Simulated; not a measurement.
# CCSD(T)/6-311+G(d,p) run of C2H2BF (SMILES C#CBF)

Aim: the vertical electron affinity of C2H2BF at CCSD(T)/6-311+G**, from 2 runs. 

The calculation is run with an electronic-structure code.

68 further runs of the same task are left out: 68 set aside as unsound or not needed. Runs told in other sessions of the task aren't counted.

### 1 The structure to begin with

The species is C2H2BF (6 atoms), meant as a singlet with charge 0. As SMILES, `C#CBF`. The shape is that of a PBE0-D4/def2-TZVP optimisation.

Bond lengths: C1–C2 1.206 Å, C2–B3 1.520 Å, B3–F4 1.320 Å, C1–H5 1.066 Å, B3–H6 1.195 Å. Angles: C1–C2–B3 177.2°, C2–B3–F4 119.6°, C2–C1–H5 179.5°, C2–B3–H6 122.2°, F4–B3–H6 118.2°.

### 2 The energy at CCSD(T)/6-311+G(d,p)

Contents of molecule.yaml:

```yaml
crystal:
  periodic: [false, false, false]
  atoms:
    - {symbol: C, position_ang: [-0.021100, 0.988400, -1.258500]}
    - {symbol: C, position_ang: [0.000900, 0.222400, -0.327200]}
    - {symbol: B, position_ang: [0.026000, -0.684600, 0.891800]}
    - {symbol: F, position_ang: [0.064900, -1.994400, 0.729000]}
    - {symbol: H, position_ang: [-0.040400, 1.658500, -2.087600]}
    - {symbol: H, position_ang: [0.011700, -0.254300, 2.006400]}
basis:
  gaussian: {orbitals: 6-311+G_st__st_.json}
total_charge: 0
correlation: {method: ccsd_t, frozen_orbitals: {B: 1, C: 1, F: 1, H: 0}}
accuracy: high
scf: {omitted_lower_state_checks: [cluster_reference, increment]}
```

The basis set 6-311+G** is read from a file made from the Basis Set Exchange's data (not shown).

Started as:

```bash
$ dft run molecule.yaml --threads 1 --pin off --max-ram 2610MiB --events-out events.jsonl --progress --plain --runs-dir runs
```

Standard output (excerpt; [...] marks lines left out):

```text
Warning: RAYON_NUM_THREADS=1 ignored (pool sized by the plan → 1); use --threads N
Functional definition: HF
  name "HF"
[...]
1770 factors; integrals over basis functions are off by at most 3.4e-9 eV
[...]
mean field -5471.47889208 eV, -201.0731405822 hartree, gradient 2.1e-8 eV, S^2 0.000000; 0 other end points of the search recorded, 0 dependent functions left out
4 core orbitals not correlated: weight in the atoms' cores, before any rotation towards them, 1.000 or more for the frozen orbitals, at most 0.000 for the correlated occupied ones
reference -5471.47889208 eV, -201.0731405822 hartree; 10, 10 occupied and 86, 86 virtual orbitals, 1770 factors
second order -14.98476905 eV of doubles, -0.00000000 eV of singles
cycle   1  -14.91954272 eV  change    6.5e-2 eV  update   1.0e-1
[...]
cycle  23  -15.48393154 eV  change  -5.2e-10 eV  update  6.7e-10
perturbative correction -0.60439031 eV, -0.0222109342 hartree
Total energy: -5487.56721392 eV, -201.6643755051 hartree
Checks for a lower state left out: cluster_reference, increment
```

Wall time 27 s (1 thread of Arm Neoverse V1, shared host); peak memory 0.69 GiB.

### 3 The doublet anion at the same level

Contents of job.yaml:

```yaml
crystal:
  periodic: [false, false, false]
  atoms:
    - {symbol: C, position_ang: [-0.021100, 0.988400, -1.258500]}
    - {symbol: C, position_ang: [0.000900, 0.222400, -0.327200]}
    - {symbol: B, position_ang: [0.026000, -0.684600, 0.891800]}
    - {symbol: F, position_ang: [0.064900, -1.994400, 0.729000]}
    - {symbol: H, position_ang: [-0.040400, 1.658500, -2.087600]}
    - {symbol: H, position_ang: [0.011700, -0.254300, 2.006400]}
basis:
  gaussian:
    orbitals: 6-311+G_st__st_.json
total_charge: -1
magnetization:
  spin_polarized: true
  initial_magnetization: 1
correlation:
  method: ccsd_t
  frozen_orbitals: {B: 1, C: 1, F: 1, H: 0}
accuracy: high
scf:
  omitted_lower_state_checks: [cluster_reference, increment]
```

The basis set 6-311+G** is read from a file made from the Basis Set Exchange's data (not shown).

Started as:

```bash
$ dft run job.yaml --threads 1 --pin off --max-ram 2610MiB --events-out events.jsonl --progress --plain --runs-dir runs
```

Standard output (excerpt; [...] marks lines left out):

```text
Warning: RAYON_NUM_THREADS=1 ignored (pool sized by the plan → 1); use --threads N
[... 2 set-up lines as earlier in the session ...]
[...]
1770 factors; integrals over basis functions are off by at most 3.4e-9 eV
[...]
mean field -5470.62274164 eV, -201.0416776342 hartree, gradient 3.0e-8 eV, S^2 0.823891; 6 other end points of the search recorded, 0 dependent functions left out
4 core orbitals not correlated: weight in the atoms' cores, before any rotation towards them, 1.000 or more for the frozen orbitals, at most 0.000 for the correlated occupied ones
reference -5470.62274164 eV, -201.0416776342 hartree; 11, 10 occupied and 85, 86 virtual orbitals, 1770 factors
second order -15.16619761 eV of doubles, -0.00000000 eV of singles
cycle   1  -15.22779335 eV  change   -6.2e-2 eV  update   1.0e-1
[...]
cycle  33  -15.81907418 eV  change  -2.0e-10 eV  update   1.3e-9
perturbative correction -0.60934001 eV, -0.0223928323 hartree
Total energy: -5487.05115583 eV, -201.6454107199 hartree
Checks for a lower state left out: cluster_reference, increment
```

It took 2.2 min on 1 thread of Arm Neoverse V1, shared host; peak memory 1.5 GiB.

### 4 What came out

At CCSD(T)/6-311+G**, 4 core orbitals frozen:

| quantity | value |
| --- | --- |
| singlet C2H2BF: total energy | -201.66438 Eh |
| singlet C2H2BF: correlation energy (4 core orbitals frozen) | -591.2 mEh |
| singlet C2H2BF: (T) correction | -22.21 mEh |
| singlet C2H2BF: T1 diagnostic | 0.015 |
| doublet anion: total energy | -201.64541 Eh |
| doublet anion: correlation energy (4 core orbitals frozen) | -603.7 mEh |
| doublet anion: (T) correction | -22.39 mEh |
| doublet anion: ⟨S²⟩ of the reference determinant | 0.824 |
| doublet anion: T1 diagnostic | 0.022 |
| vertical electron affinity (to the doublet anion) | -0.516 eV |

**Reading.** The anion lies 0.52 eV (49.8 kJ/mol) above the neutral: the electron isn't bound at this level, and such a value depends on the basis. The triples (singlet C2H2BF) make up 3.8 % of the correlation energy. The triples (doublet anion) make up 3.7 % of the correlation energy.
